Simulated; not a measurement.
# RbAgI2: the cost of one run

Program: an electronic-structure code. Level of theory: plane waves, PAW. These are calculated values, not measurements.

1 further run of the same task is left out (it didn't finish).

**1. Starting point**

Symmetry: P4/mmm, No. 123, tetragonal system. The conventional cell has a = 4.810 Å, b = 4.810 Å, c = 6.780 Å, α = 90.00°, β = 90.00°, γ = 90.00°. Around Rb (site symmetry 4/mmm) lie 6 I at 3.39 to 3.40 Å. I (site symmetry 4/mmm) has 2 Rb at 3.39 Å and 4 Ag at 3.40 Å as nearest neighbours. Ag (site symmetry 4/mmm) is surrounded by 6 I at 3.39 to 3.40 Å. I (site symmetry 4/mmm) is surrounded by 2 Ag at 3.39 Å and 4 Rb at 3.40 Å.

As a file:

```
Rb I Ag
1.0
     4.80971    0.00000    0.00000
     0.00000    4.80971    0.00000
     0.00000    0.00000    6.77995
Rb I Ag
1 2 1
Direct
  0.00000 0.00000 0.00000
  0.00000 0.00000 0.50000
  0.50000 0.50000 0.00000
  0.50000 0.50000 0.50000
```

The cell was relaxed beforehand with r2SCAN; those runs aren't shown. No run includes spin-orbit coupling, which matters for I.

**2. PBE, anion s p, 4×4×4**

input.yaml

```yaml
crystal:
  lattice:
    - [4.8097125773, 0.0, 0.0]
    - [0.0, 4.8097125773, 0.0]
    - [0.0, 0.0, 6.7799549449]
  atoms:
    - { symbol: Rb, position: [0.0, 0.0, 0.0] }
    - { symbol: I, position: [0.0, 0.0, 0.5] }
    - { symbol: Ag, position: [0.5, 0.5, 0.5] }
    - { symbol: I, position: [0.5, 0.5, 0.0] }
kpoints:
  mp_grid: { grid: [4, 4, 4] }
  band_path:
    path:
      - [[0.0, 0.0, 0.0], [-9.553717477761e-52, 0.5, 0.0], [0.5, 0.5, 0.0], [0.0, 0.0, 0.0], [0.0, 0.0, 0.5], [-9.553717477761e-52, 0.5, 0.5], [0.5, 0.5, 0.5], [0.0, 0.0, 0.5]]
      - [[-9.553717477761e-52, 0.5, 0.0], [-9.553717477761e-52, 0.5, 0.5]]
      - [[0.5, 0.5, 0.0], [0.5, 0.5, 0.5]]
    npoints: 10
hamiltonian:
  xc: pbe
scf:
  occupations: { method: fixed }
  n_extra_bands: 6
output:
  forces: false
  stress: false
  eigenvalues: true
  wannier:
    kmesh: [4, 4, 4]
    projections: [{ species: I, l: s, shell: 5 }, { species: I, l: p, shell: 5 }]
    minimise: true
    write_hr: true
    conv_tol: 1.0e-08
    max_iter: 3000
  write_density: true
  write_potential: true
  elf: true
  volumetric_format: npy
```

Command:

```console
$ dft run input.yaml --threads 4 --pin off --max-ram 3686MiB --backend cpu --events-out ev --progress --plain --runs-dir out
```

Q: Estimate wall time and peak memory on 4 threads of Arm Neoverse N1, shared host.

About 13 s, with a peak of 0.64 GiB.
